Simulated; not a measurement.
# MgZnTe2: a trial structure relaxed, part 2 of 2

The task: take a trial cell of MgZnTe2 to zero force and stress.

DFT PBE, scalar-relativistic, plane waves, PAW. The steps go on from the part before.

## (4) Relaxation on the finer mesh

The end of the coarse run is made exact in the group found at a tolerance of 0.06 Å and reduced to its primitive cell.

input.yaml

```yaml
crystal:
  lattice:
    - [4.4804110143, 0.0, 0.0]
    - [0.0, 4.4804110143, 0.0]
    - [0.0, 0.0, 6.3460392008]
  atoms:
    - { symbol: Mg, position: [0.0, 0.0, 0.0] }
    - { symbol: Zn, position: [0.5, 0.5, 0.5] }
    - { symbol: Te, position: [0.0, 0.5, 0.7360384226] }
    - { symbol: Te, position: [0.5, 0.0, 0.2639615774] }
basis:
  ecutwfc: 420
kpoints:
  mp_grid: { grid: [6, 6, 4] }
hamiltonian:
  xc: pbe
scf:
  occupations: { method: gaussian, width: 0.02 }
output:
  forces: true
  stress: true
  eigenvalues: true
relax:
  adjacent_minimum: "off"
  f_tol: 0.01
  max_steps: 80
  cell: { stress_tol: 0.05 }
```

On the command line:

```sh
dft run input.yaml --threads 1 --pin off --max-ram 2560MiB --backend cpu --events-out ev --progress --plain --runs-dir out
```

What it wrote, shortened:

```text
Warning: RAYON_NUM_THREADS=1 ignored (pool sized by the plan → 1); use --threads N
[...]
Pseudopotentials: kind: paw
Pseudopotential: Mg, paw, valence charge 10, recommended cutoff 420 eV (normal), Mg.paw
Pseudopotential: Zn, paw, valence charge 12, recommended cutoff 420 eV (normal), Zn.paw
Pseudopotential: Te, paw, valence charge 16, recommended cutoff 420 eV (normal), Te.paw
Functional definition: PBE
[...]
Crystal: 4 atoms, lattice volume = 127.391 Å³
Basis set: ecut = 420 eV, 2477 PW (Γ), exchange–correlation on 60×60×90 points (8 copies of the dense FFT grid, shifted against one another)
Bands: 33, of which v1, the nominal top of the filled ones, is band 27 counted from 1 (26 counted from 0)
Symmetry: 8 space group operations
Space group: P-4m2 (ITA 115), of the structure as read, at distance tolerance 5.0e-5 Å
k-points: 30 of 144 (time reversal used)
[...]
--- Stress (GPa, compression-positive) ---
       -0.021232      -0.000000      -0.000000
       -0.000000      -0.021232      -0.000000
       -0.000000      -0.000000      -0.000566
  P = ⅓ Tr σ = -0.0143 GPa (-0.143 kbar)
--- Band table (eV; the first three rows and the last of 30) ---
[...]
--- Relaxed structure (3 steps of the walk, 3 accepted, 1 SCFs on fresh bases) ---
  F+E_penalty+E_count = -19205.38046921 eV   max|allowed force component| = 3.181e-3 eV/Å   (the final SCF, on the basis selected at the relaxed cell)
  cell:  # Å, volume = 127.9224 Å³
    - [4.475748686396175, -8.574632687714953e-35, -1.1673205302442098e-18]
    - [-8.574632687714953e-35, 4.475748686396175, -1.1522162674116967e-34]
    - [-1.653388901416619e-18, -1.6319952739729793e-34, 6.385797696895406]
  atoms:
    - { symbol: Mg, position: [-8.489648891640951e-34, -1.289566920249258e-34, -4.2711766275760395e-21] }
    - { symbol: Zn, position: [0.5, 0.5, 0.5] }
    - { symbol: Te, position: [2.0917062226600927e-21, 0.5, 0.7359852159941164] }
    - { symbol: Te, position: [0.5, 4.2985564008308607e-35, 0.2640147840058836] }
```

Run time: 18 s. Hardware: 1 thread of AMD EPYC 9R45 (Zen 5), shared host; peak memory 0.45 GiB.

The steps of the relaxation:

```csv
step,energy from step 1 (eV/cell),largest force component (eV/Å),pressure (GPa),volume (Å³)
1,0.0000,0.0030,0.15,127.39
2,-0.0004,0.0019,-0.06,128.07
3,-0.0005,0.0032,-0.01,127.92
4,-0.0006,0.0032,-0.01,127.92
```

Step 1 is the start. Step 4 repeats the geometry before it on a plane-wave basis chosen anew for that cell, so its energy need not be comparable with the rows above.

|  | before | after | change |
| --- | --- | --- | --- |
| a (Å) | 4.480 | 4.476 | -0.1 % |
| b (Å) | 4.480 | 4.476 | -0.1 % |
| c (Å) | 6.346 | 6.386 | +0.6 % |
| volume (Å³/atom) | 31.85 | 31.98 | +0.4 % |
| shortest distance (Å) | 2.695 | 2.698 | +0.1 % |
| space group (0.01 Å) | P-4m2 | P-4m2 | same |

Forces and stress were held to the start's 8 operations: a distortion of lower symmetry was not tested.

## (5) Results

This closing draws on all 2 parts. Changes of volume or cell count from the first structure of part 1.

| quantity | value |
| --- | --- |
| symmetry at the end (tolerance 0.02 Å) | space group P-4m2 (No. 115) |
| conventional cell | a = 4.476 Å, b = 4.476 Å, c = 6.386 Å, α = 90.00°, β = 90.00°, γ = 90.00° |
| volume | 31.98 Å³/atom |
| energy over the elements | -0.66 eV/atom |
| gap on the mesh | 1.48 eV |

**Reading.** The space group P-4m2 (No. 115) is kept, and the volume per atom grows by 26.9 % from the first guess. It lies below the elements, which doesn't yet make it stable: competing phases were not computed in this session. No finished test with a distortion of lower symmetry is shown, so the end may be a saddle point. Spin-orbit coupling is left out, which matters for the bands of Te.
